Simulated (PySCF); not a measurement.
# H2B···Mg···C2H2N: magnetic exchange

What do calculations give for the magnetic exchange of H2B···Mg···C2H2N?

Programs: PySCF 2.14.0, with routines of our own; each step states its level. All values are computed. Atoms count from 0.

## (1) The starting structure

9 atoms, charge 0, high-spin multiplicity 3; geometry from: GFN2-xTB fragments, placed rigidly.

The system (radical pair across a spacer): H2B···Mg···C2H2N. The radical centres are 6.85 Å apart, edge to face; the spin sites are atoms 0, 1, 2 (1 unpaired) and atoms 3, 4, 5, 6, 7 (1 unpaired).

## (2) Magnetic exchange: CASSCF and SC-NEVPT2/def2-SVP (2,2)

The job: settings as JSON, then the geometry in Å.

```
{"job": {"kind": "cas", "basis": "def2-SVP", "active": "magnetic", "zfs": true}, "charge": 0, "high_spin_multiplicity": 3, "spin_sites": [[[0, 1, 2], 1], [[3, 4, 5, 6, 7], 1]]}
B      0.000100     0.112200    -4.503000
H      1.043600    -0.392800    -4.503000
H     -1.043400    -0.392800    -4.503000
C      0.000100     0.112200     2.348000
C      0.000800     0.112300     3.702400
N      0.000300     0.112200     4.865100
H      0.926600     0.112300     1.802800
H     -0.928200     0.112300     1.806000
Mg     0.000100     0.112200    -1.015500
```

Level: CASSCF and SC-NEVPT2/def2-SVP spin states, gas phase.

Run with:

```console
> OMP_NUM_THREADS=1 python exch_run.py task.json out
```

This one command runs all jobs of the session in turn.

The program printed:

```text
start orbitals: natural orbitals of the high-spin HF determinant (converged)
active space: 2 electrons in 2 orbitals, 19 closed; orbitals optimised for multiplicities 3 1
macro   0  E = -356.4352129128  dE =  0.000e+00  |g| = 7.421e-02
macro   1  E = -356.4372806990  dE = -2.068e-03  |g| = 4.464e-02
macro   2  E = -356.4396631104  dE = -2.382e-03  |g| = 5.697e-02
macro   3  E = -356.4401652813  dE = -5.022e-04  |g| = 3.496e-02
macro   4  E = -356.4404306642  dE = -2.654e-04  |g| = 2.459e-02
macro   5  E = -356.4404723933  dE = -4.173e-05  |g| = 7.233e-03
macro   6  E = -356.4404779567  dE = -5.563e-06  |g| = 2.660e-03
macro   7  E = -356.4404803646  dE = -2.408e-06  |g| = 1.256e-03
macro   8  E = -356.4404807931  dE = -4.285e-07  |g| = 5.505e-04
macro   9  E = -356.4404808450  dE = -5.189e-08  |g| = 1.437e-04
CASSCF converged, mean energy = -356.4404808450
2S+1 = 3  root 0  E(CAS) = -356.44048465  E(NEVPT2) = -356.94183326  occupations 1.000 1.000
2S+1 = 1  root 0  E(CAS) = -356.44047704  E(NEVPT2) = -356.94183253  occupations 1.003 0.997
2S+1 = 1  root 1  E(CAS) = -356.11090684  E(NEVPT2) = -356.77724549  occupations 2.000 0.000
2S+1 = 1  root 2  E(CAS) = -355.95855229  E(NEVPT2) = -356.22099621  occupations 2.000 0.000
D(spin-spin) = -0.0073 cm-1, E/D = 0.012
D(spin-orbit) = 0.0000 cm-1, D(total) = -0.0073 cm-1, E/D = 0.012
```

It took 5.3 s on 1 thread of Arm Neoverse N1, shared host.

In short:

```
                   quantity         value
                 J (CASSCF)        1 cm⁻¹
                 J (NEVPT2)        0 cm⁻¹
low less high spin (NEVPT2)  0.0 kcal/mol
         diradical index y0          1.00
               zero-field D   -0.007 cm⁻¹
```

Mulliken spin populations of the high-spin state:

```
atom  value (e)
  B0       0.98
  H1       0.01
  H2       0.01
  C3       0.85
  C4       0.00
  N5       0.13
  H6       0.01
  H7       0.01
 Mg8       0.01
```

The fields below are evaluated on a grid from the run's orbitals.

The spin density lies nearest to B0 39 %; C3 31 %; N5 7 %.

## (3) Magnetic exchange: HF/def2-SVP

Settings changed since step 2:

```diff
@@ -1,2 +1,2 @@
-{"job": {"kind": "cas", "basis": "def2-SVP", "active": "magnetic", "zfs": true}, "charge": 0, "high_spin_multiplicity": 3, "spin_sites": [[[0, 1, 2], 1], [[3, 4, 5, 6, 7], 1]]}
+{"job": {"kind": "bs", "xc": "HF", "basis": "def2-SVP", "rks": true}, "charge": 0, "high_spin_multiplicity": 3, "spin_sites": [[[0, 1, 2], 1], [[3, 4, 5, 6, 7], 1]]}
 B      0.000100     0.112200    -4.503000
```

Level: HF/def2-SVP high-spin, broken-symmetry and restricted single points, gas phase.

The program printed:

```text
high-spin state, multiplicity 3
final grid: 77640 points
cycle   1  E = -356.3244694695  dE =  3.163e-01  |g| = 3.914e-01  |ddm| = 2.047e+00
cycle   2  E = -356.4006522107  dE = -7.618e-02  |g| = 3.116e-01  |ddm| = 5.669e-01
cycle   3  E = -356.4462991906  dE = -4.565e-02  |g| = 7.056e-02  |ddm| = 2.817e-01
cycle   4  E = -356.4529017681  dE = -6.603e-03  |g| = 3.085e-02  |ddm| = 1.351e-01
cycle   5  E = -356.4547797004  dE = -1.878e-03  |g| = 1.915e-02  |ddm| = 6.239e-02
cycle   6  E = -356.4559034685  dE = -1.124e-03  |g| = 1.262e-02  |ddm| = 4.921e-02
cycle   7  E = -356.4566048772  dE = -7.014e-04  |g| = 9.192e-03  |ddm| = 4.146e-02
cycle   8  E = -356.4571441037  dE = -5.392e-04  |g| = 6.234e-03  |ddm| = 4.471e-02
cycle   9  E = -356.4574331330  dE = -2.890e-04  |g| = 3.907e-03  |ddm| = 3.969e-02
cycle  10  E = -356.4575305415  dE = -9.741e-05  |g| = 2.405e-03  |ddm| = 2.209e-02
cycle  11  E = -356.4575726900  dE = -4.215e-05  |g| = 1.155e-03  |ddm| = 1.720e-02
cycle  12  E = -356.4575813774  dE = -8.687e-06  |g| = 4.096e-04  |ddm| = 8.029e-03
cycle  13  E = -356.4575823606  dE = -9.832e-07  |g| = 1.995e-04  |ddm| = 2.780e-03
cycle  14  E = -356.4575826588  dE = -2.982e-07  |g| = 1.564e-04  |ddm| = 1.196e-03
cycle  15  E = -356.4575829119  dE = -2.531e-07  |g| = 1.420e-04  |ddm| = 1.167e-03
cycle  16  E = -356.4575832319  dE = -3.200e-07  |g| = 1.255e-04  |ddm| = 1.628e-03
cycle  17  E = -356.4575837990  dE = -5.670e-07  |g| = 8.365e-05  |ddm| = 3.807e-03
cycle  18  E = -356.4575841541  dE = -3.552e-07  |g| = 3.000e-05  |ddm| = 4.854e-03
cycle  19  E = -356.4575841808  dE = -2.671e-08  |g| = 1.064e-05  |ddm| = 1.489e-03
cycle  20  E = -356.4575841816  dE = -7.790e-10  |g| = 7.338e-06  |ddm| = 1.305e-04
converged SCF energy = -356.4575841816

broken-symmetry state, M_S = 0, start: spins of the second site flipped
final grid: 77640 points
cycle   1  E = -356.4483762477  dE = -1.316e-02  |g| = 5.076e-02  |ddm| = 1.863e-01
cycle   2  E = -356.4523577464  dE = -3.981e-03  |g| = 3.258e-02  |ddm| = 8.907e-02
cycle   3  E = -356.4551967459  dE = -2.839e-03  |g| = 1.713e-02  |ddm| = 9.629e-02
cycle   4  E = -356.4559354603  dE = -7.387e-04  |g| = 1.369e-02  |ddm| = 3.498e-02
cycle   5  E = -356.4565174149  dE = -5.820e-04  |g| = 9.689e-03  |ddm| = 3.393e-02
cycle   6  E = -356.4570552025  dE = -5.378e-04  |g| = 7.116e-03  |ddm| = 4.095e-02
cycle   7  E = -356.4574840017  dE = -4.288e-04  |g| = 4.154e-03  |ddm| = 5.321e-02
cycle   8  E = -356.4576091456  dE = -1.251e-04  |g| = 2.460e-03  |ddm| = 2.815e-02
cycle   9  E = -356.4576473503  dE = -3.820e-05  |g| = 1.427e-03  |ddm| = 1.529e-02
cycle  10  E = -356.4576609602  dE = -1.361e-05  |g| = 7.813e-04  |ddm| = 9.490e-03
cycle  11  E = -356.4576654326  dE = -4.472e-06  |g| = 4.019e-04  |ddm| = 6.143e-03
cycle  12  E = -356.4576667544  dE = -1.322e-06  |g| = 3.152e-04  |ddm| = 2.915e-03
cycle  13  E = -356.4576678812  dE = -1.127e-06  |g| = 2.762e-04  |ddm| = 2.951e-03
cycle  14  E = -356.4576686774  dE = -7.962e-07  |g| = 2.476e-04  |ddm| = 2.350e-03
cycle  15  E = -356.4576702027  dE = -1.525e-06  |g| = 1.857e-04  |ddm| = 5.507e-03
cycle  16  E = -356.4576715752  dE = -1.373e-06  |g| = 9.611e-05  |ddm| = 8.332e-03
cycle  17  E = -356.4576718335  dE = -2.583e-07  |g| = 5.670e-05  |ddm| = 4.091e-03
cycle  18  E = -356.4576718564  dE = -2.287e-08  |g| = 4.298e-05  |ddm| = 7.307e-04
cycle  19  E = -356.4576718690  dE = -1.260e-08  |g| = 3.211e-05  |ddm| = 3.927e-04
cycle  20  E = -356.4576718774  dE = -8.406e-09  |g| = 2.190e-05  |ddm| = 2.709e-04
converged SCF energy = -356.4576718774

<S^2> high spin = 2.1924, broken symmetry = 1.2042
E(HS) - E(BS) = 19.25 cm-1
J_noodleman = -19.25 cm-1
J_unprojected = -9.62 cm-1
J_yamaguchi = -19.48 cm-1

restricted closed-shell singlet
final grid: 77640 points
cycle   1  E = -355.3975421085  dE =  7.281e-01  |g| = 1.192e+00  |ddm| = 2.381e+00
cycle   2  E = -352.2106452765  dE =  3.187e+00  |g| = 1.866e+00  |ddm| = 5.100e+00
cycle   3  E = -355.9146953575  dE = -3.704e+00  |g| = 5.706e-01  |ddm| = 4.796e+00
cycle   4  E = -356.0863297174  dE = -1.716e-01  |g| = 5.770e-01  |ddm| = 2.044e+00
cycle   5  E = -356.1665412987  dE = -8.021e-02  |g| = 4.152e-01  |ddm| = 4.162e-01
cycle   6  E = -356.2242750428  dE = -5.773e-02  |g| = 3.010e-01  |ddm| = 3.747e-01
cycle   7  E = -356.2718999642  dE = -4.762e-02  |g| = 1.776e-01  |ddm| = 4.084e-01
cycle   8  E = -356.2932817573  dE = -2.138e-02  |g| = 9.529e-02  |ddm| = 2.899e-01
cycle   9  E = -356.3039119029  dE = -1.063e-02  |g| = 1.223e-02  |ddm| = 3.473e-01
cycle  10  E = -356.3042617660  dE = -3.499e-04  |g| = 5.957e-03  |ddm| = 5.923e-02
cycle  11  E = -356.3044354693  dE = -1.737e-04  |g| = 4.400e-03  |ddm| = 4.699e-02
cycle  12  E = -356.3045684401  dE = -1.330e-04  |g| = 4.089e-03  |ddm| = 4.570e-02
cycle  13  E = -356.3047366311  dE = -1.682e-04  |g| = 3.914e-03  |ddm| = 6.984e-02
cycle  14  E = -356.3049273693  dE = -1.907e-04  |g| = 3.966e-03  |ddm| = 1.204e-01
cycle  15  E = -356.3049523852  dE = -2.502e-05  |g| = 2.201e-03  |ddm| = 2.254e-02
cycle  16  E = -356.3049776662  dE = -2.528e-05  |g| = 1.972e-03  |ddm| = 5.099e-02
cycle  17  E = -356.3049801355  dE = -2.469e-06  |g| = 1.190e-03  |ddm| = 1.761e-02
cycle  18  E = -356.3049858268  dE = -5.691e-06  |g| = 3.045e-04  |ddm| = 1.921e-02
cycle  19  E = -356.3049862096  dE = -3.828e-07  |g| = 2.509e-04  |ddm| = 3.269e-03
cycle  20  E = -356.3049863657  dE = -1.561e-07  |g| = 6.735e-05  |ddm| = 1.825e-03
cycle  21  E = -356.3049863867  dE = -2.098e-08  |g| = 6.686e-05  |ddm| = 1.727e-03
cycle  22  E = -356.3049863915  dE = -4.804e-09  |g| = 1.182e-05  |ddm| = 4.588e-04
converged SCF energy = -356.3049863915
```

It took 3.9 s on 1 thread of Arm Neoverse N1, shared host.

The high-spin determinant is itself spin-contaminated (⟨S²⟩ 2.19 against 2.00), which the projection doesn't allow for.

From this job:

```
                                                                           quantity          value
                                                                      J (Yamaguchi)       -19 cm⁻¹
                                                      low less high spin, projected  -0.1 kcal/mol
closed shell less high spin (no spin gap: the broken-symmetry state lies far lower)  95.8 kcal/mol
```

## (4) Magnetic exchange: r2SCAN/def2-SVP

Settings changed since step 3:

```diff
@@ -1,2 +1,2 @@
-{"job": {"kind": "bs", "xc": "HF", "basis": "def2-SVP", "rks": true}, "charge": 0, "high_spin_multiplicity": 3, "spin_sites": [[[0, 1, 2], 1], [[3, 4, 5, 6, 7], 1]]}
+{"job": {"kind": "bs", "xc": "r2SCAN", "grid": 2, "basis": "def2-SVP", "rks": true}, "charge": 0, "high_spin_multiplicity": 3, "spin_sites": [[[0, 1, 2], 1], [[3, 4, 5, 6, 7], 1]]}
 B      0.000100     0.112200    -4.503000
```

Method: r2SCAN/def2-SVP high-spin, broken-symmetry and restricted single points, gas phase.

The program printed:

```text
high-spin state, multiplicity 3
final grid: 77640 points
cycle   1  E = -357.7590531057  dE = -2.152e-02  |g| = 5.876e-02  |ddm| = 4.145e-01
cycle   2  E = -357.7587297719  dE =  3.233e-04  |g| = 7.360e-02  |ddm| = 2.380e-01
cycle   3  E = -357.7627546756  dE = -4.025e-03  |g| = 3.368e-02  |ddm| = 1.407e-01
cycle   4  E = -357.7632503914  dE = -4.957e-04  |g| = 1.720e-02  |ddm| = 3.823e-02
cycle   5  E = -357.7635262863  dE = -2.759e-04  |g| = 1.026e-02  |ddm| = 5.740e-02
cycle   6  E = -357.7636823606  dE = -1.561e-04  |g| = 2.454e-03  |ddm| = 2.930e-02
cycle   7  E = -357.7636891887  dE = -6.828e-06  |g| = 1.069e-03  |ddm| = 6.066e-03
cycle   8  E = -357.7636907314  dE = -1.543e-06  |g| = 5.046e-04  |ddm| = 3.311e-03
cycle   9  E = -357.7636910954  dE = -3.641e-07  |g| = 1.175e-04  |ddm| = 1.409e-03
cycle  10  E = -357.7636911299  dE = -3.444e-08  |g| = 5.384e-05  |ddm| = 5.844e-04
cycle  11  E = -357.7636911416  dE = -1.171e-08  |g| = 2.761e-05  |ddm| = 3.073e-04
cycle  12  E = -357.7636911478  dE = -6.208e-09  |g| = 2.015e-05  |ddm| = 2.541e-04
converged SCF energy = -357.7636911478

broken-symmetry state, M_S = 0, start: spins of the second site flipped
final grid: 77640 points
cycle   1  E = -357.7630422582  dE = -4.960e-03  |g| = 1.686e-02  |ddm| = 2.146e-01
cycle   2  E = -357.7635210524  dE = -4.788e-04  |g| = 1.256e-02  |ddm| = 4.984e-02
cycle   3  E = -357.7634616286  dE =  5.942e-05  |g| = 2.100e-02  |ddm| = 2.749e-02
cycle   4  E = -357.7637362916  dE = -2.747e-04  |g| = 1.990e-03  |ddm| = 2.571e-02
cycle   5  E = -357.7637512503  dE = -1.496e-05  |g| = 1.348e-03  |ddm| = 1.291e-02
cycle   6  E = -357.7637561615  dE = -4.911e-06  |g| = 7.088e-04  |ddm| = 7.170e-03
cycle   7  E = -357.7637585165  dE = -2.355e-06  |g| = 4.139e-04  |ddm| = 5.612e-03
cycle   8  E = -357.7637598360  dE = -1.320e-06  |g| = 1.971e-04  |ddm| = 5.107e-03
cycle   9  E = -357.7637602736  dE = -4.375e-07  |g| = 1.177e-04  |ddm| = 2.997e-03
cycle  10  E = -357.7637604836  dE = -2.101e-07  |g| = 6.183e-05  |ddm| = 2.694e-03
cycle  11  E = -357.7637605191  dE = -3.546e-08  |g| = 4.677e-05  |ddm| = 1.092e-03
cycle  12  E = -357.7637605284  dE = -9.325e-09  |g| = 9.223e-06  |ddm| = 6.660e-04
converged SCF energy = -357.7637605284

<S^2> high spin = 2.0345, broken symmetry = 1.0410
E(HS) - E(BS) = 15.23 cm-1
J_noodleman = -15.23 cm-1
J_unprojected = -7.61 cm-1
J_yamaguchi = -15.33 cm-1

restricted closed-shell singlet
final grid: 77640 points
cycle   1  E = -352.7023054260  dE =  4.771e+00  |g| = 2.453e+00  |ddm| = 3.376e+00
cycle   2  E = -336.9607562222  dE =  1.574e+01  |g| = 5.088e+00  |ddm| = 9.028e+00
cycle   3  E = -349.3116513767  dE = -1.235e+01  |g| = 2.007e+00  |ddm| = 8.603e+00
cycle   4  E = -347.0124710408  dE =  2.299e+00  |g| = 2.834e+00  |ddm| = 2.473e+01
cycle   5  E = -355.9042431259  dE = -8.892e+00  |g| = 1.339e+00  |ddm| = 2.395e+01
cycle   6  E = -357.0760808948  dE = -1.172e+00  |g| = 1.263e+00  |ddm| = 3.455e+00
cycle   7  E = -357.4816257968  dE = -4.055e-01  |g| = 5.931e-01  |ddm| = 1.454e+00
cycle   8  E = -357.1268691438  dE =  3.548e-01  |g| = 8.010e-01  |ddm| = 2.087e+00
cycle   9  E = -357.6264266125  dE = -4.996e-01  |g| = 3.103e-01  |ddm| = 1.959e+00
cycle  10  E = -357.2526900119  dE =  3.737e-01  |g| = 6.359e-01  |ddm| = 1.990e+00
cycle  11  E = -357.5607934138  dE = -3.081e-01  |g| = 3.319e-01  |ddm| = 1.912e+00
cycle  12  E = -357.2072527348  dE =  3.535e-01  |g| = 6.660e-01  |ddm| = 1.915e+00
cycle  13  E = -357.2031142228  dE =  4.139e-03  |g| = 6.701e-01  |ddm| = 2.071e-02
cycle  14  E = -357.2570097796  dE = -5.390e-02  |g| = 6.398e-01  |ddm| = 2.144e-01
cycle  15  E = -357.2423915490  dE =  1.462e-02  |g| = 6.396e-01  |ddm| = 7.618e-02
cycle  16  E = -357.2529013161  dE = -1.051e-02  |g| = 6.335e-01  |ddm| = 6.456e-02
cycle  17  E = -357.2513782353  dE =  1.523e-03  |g| = 6.411e-01  |ddm| = 8.444e-02
cycle  18  E = -357.0819507165  dE =  1.694e-01  |g| = 7.851e-01  |ddm| = 5.328e-01
cycle  19  E = -357.0793238025  dE =  2.627e-03  |g| = 7.874e-01  |ddm| = 7.335e-03
cycle  20  E = -349.8131248412  dE =  7.266e+00  |g| = 2.849e+00  |ddm| = 4.515e+00
cycle  21  E = -357.2703077791  dE = -7.457e+00  |g| = 8.117e-01  |ddm| = 4.211e+00
cycle  22  E = -357.4748842600  dE = -2.046e-01  |g| = 5.214e-01  |ddm| = 8.650e-01
cycle  23  E = -357.5387894060  dE = -6.391e-02  |g| = 4.115e-01  |ddm| = 3.825e-01
cycle  24  E = -357.1493594272  dE =  3.894e-01  |g| = 7.470e-01  |ddm| = 2.003e+00
cycle  25  E = -357.0648047709  dE =  8.455e-02  |g| = 8.271e-01  |ddm| = 2.389e-01
cycle  26  E = -357.2081473899  dE = -1.433e-01  |g| = 6.725e-01  |ddm| = 4.233e-01
cycle  27  E = -357.1900695638  dE =  1.808e-02  |g| = 6.873e-01  |ddm| = 1.252e-01
cycle  28  E = -357.1663917619  dE =  2.368e-02  |g| = 7.144e-01  |ddm| = 7.973e-02
cycle  29  E = -357.1497682502  dE =  1.662e-02  |g| = 7.317e-01  |ddm| = 6.060e-02
cycle  30  E = -357.5749515601  dE = -4.252e-01  |g| = 3.474e-01  |ddm| = 1.952e+00
cycle  31  E = -357.1978964081  dE =  3.771e-01  |g| = 6.790e-01  |ddm| = 1.955e+00
cycle  32  E = -357.6018475279  dE = -4.040e-01  |g| = 3.123e-01  |ddm| = 1.930e+00
cycle  33  E = -357.5645149681  dE =  3.733e-02  |g| = 3.401e-01  |ddm| = 2.799e-01
cycle  34  E = -357.1751479837  dE =  3.894e-01  |g| = 6.978e-01  |ddm| = 1.924e+00
cycle  35  E = -357.5550727460  dE = -3.799e-01  |g| = 3.723e-01  |ddm| = 1.936e+00
SCF not converged, last energy = -357.5550727460
restart with level shift 0.3
final grid: 77640 points
cycle   1  E = -356.5425126781  dE =  9.304e-01  |g| = 1.402e+00  |ddm| = 2.359e+00
cycle   2  E = -346.7604585648  dE =  9.782e+00  |g| = 2.954e+00  |ddm| = 5.211e+00
cycle   3  E = -357.1115110276  dE = -1.035e+01  |g| = 1.122e+00  |ddm| = 4.084e+00
cycle   4  E = -357.4550047701  dE = -3.435e-01  |g| = 4.935e-01  |ddm| = 1.101e+00
cycle   5  E = -357.5483453434  dE = -9.334e-02  |g| = 3.335e-01  |ddm| = 5.330e-01
cycle   6  E = -357.6015145151  dE = -5.317e-02  |g| = 2.317e-01  |ddm| = 3.630e-01
cycle   7  E = -357.6289379768  dE = -2.742e-02  |g| = 1.671e-01  |ddm| = 2.607e-01
cycle   8  E = -357.6474850759  dE = -1.855e-02  |g| = 1.200e-01  |ddm| = 2.169e-01
cycle   9  E = -357.6632972492  dE = -1.581e-02  |g| = 8.516e-02  |ddm| = 1.985e-01
cycle  10  E = -357.6828706310  dE = -1.957e-02  |g| = 6.822e-02  |ddm| = 2.841e-01
...
cycle  60  E = -357.6774573668  dE = -4.774e-03  |g| = 2.778e-01  |ddm| = 2.998e-02
cycle  61  E = -357.6740316207  dE =  3.426e-03  |g| = 2.901e-01  |ddm| = 3.528e-02
cycle  62  E = -357.6601882431  dE =  1.384e-02  |g| = 3.359e-01  |ddm| = 6.613e-02
cycle  63  E = -357.6518021097  dE =  8.386e-03  |g| = 3.593e-01  |ddm| = 3.253e-02
cycle  64  E = -357.6422279175  dE =  9.574e-03  |g| = 3.841e-01  |ddm| = 3.622e-02
cycle  65  E = -357.6391644710  dE =  3.063e-03  |g| = 3.893e-01  |ddm| = 1.805e-02
cycle  66  E = -357.6419182132  dE = -2.754e-03  |g| = 3.804e-01  |ddm| = 4.078e-02
cycle  67  E = -357.6439726225  dE = -2.054e-03  |g| = 3.752e-01  |ddm| = 2.044e-02
cycle  68  E = -357.6593486288  dE = -1.538e-02  |g| = 3.324e-01  |ddm| = 8.339e-02
cycle  69  E = -357.6552869176  dE =  4.062e-03  |g| = 3.482e-01  |ddm| = 4.802e-02
cycle  70  E = -357.6537083034  dE =  1.579e-03  |g| = 3.527e-01  |ddm| = 2.216e-02
SCF not converged, last energy = -357.6537083034
```

Run time: 2 min. Hardware: 1 thread of Arm Neoverse N1, shared host.

The closed-shell SCF did not converge, so its energy is left aside; the high-spin and broken-symmetry states did.

In short:

```
                     quantity          value
                J (Yamaguchi)       -15 cm⁻¹
low less high spin, projected  -0.1 kcal/mol
```

## (5) Magnetic exchange: CASSCF and SC-NEVPT2/def2-SVP (6,6)

Settings changed since step 4:

```diff
@@ -1,2 +1,2 @@
-{"job": {"kind": "bs", "xc": "r2SCAN", "grid": 2, "basis": "def2-SVP", "rks": true}, "charge": 0, "high_spin_multiplicity": 3, "spin_sites": [[[0, 1, 2], 1], [[3, 4, 5, 6, 7], 1]]}
+{"job": {"kind": "cas", "basis": "def2-SVP", "active": "natural", "max": 6, "thr": 0.008, "zfs": false}, "charge": 0, "high_spin_multiplicity": 3, "spin_sites": [[[0, 1, 2], 1], [[3, 4, 5, 6, 7], 1]]}
 B      0.000100     0.112200    -4.503000
```

With the program's defaults for keys left out, this is: CASSCF and SC-NEVPT2/def2-SVP spin states, gas phase.

The program printed:

```text
start orbitals: natural orbitals of the high-spin HF determinant (converged)
active space: 6 electrons in 6 orbitals, 17 closed; orbitals optimised for multiplicities 3 1
macro   0  E = -356.5200425560  dE =  0.000e+00  |g| = 1.029e-01
macro   1  E = -356.5242727533  dE = -4.230e-03  |g| = 3.431e-02
macro   2  E = -356.5247185999  dE = -4.458e-04  |g| = 8.968e-03
macro   3  E = -356.5247296323  dE = -1.103e-05  |g| = 2.667e-03
macro   4  E = -356.5247308042  dE = -1.172e-06  |g| = 4.930e-04
macro   5  E = -356.5247308592  dE = -5.493e-08  |g| = 1.800e-04
CASSCF converged, mean energy = -356.5247308592
2S+1 = 3  root 0  E(CAS) = -356.52473436  E(NEVPT2) = -356.93609762  occupations 1.936 1.935 1.003 1.000 0.064 0.062
2S+1 = 1  root 0  E(CAS) = -356.52472736  E(NEVPT2) = -356.93609521  occupations 1.936 1.935 1.004 0.999 0.064 0.062
```

Run time: 1.9 s. Hardware: 1 thread of Arm Neoverse N1, shared host.

From this job:

```
                   quantity         value
                 J (CASSCF)        1 cm⁻¹
                 J (NEVPT2)        0 cm⁻¹
low less high spin (NEVPT2)  0.0 kcal/mol
         diradical index y0          1.00
```

(Continued in part 2 of 2.)
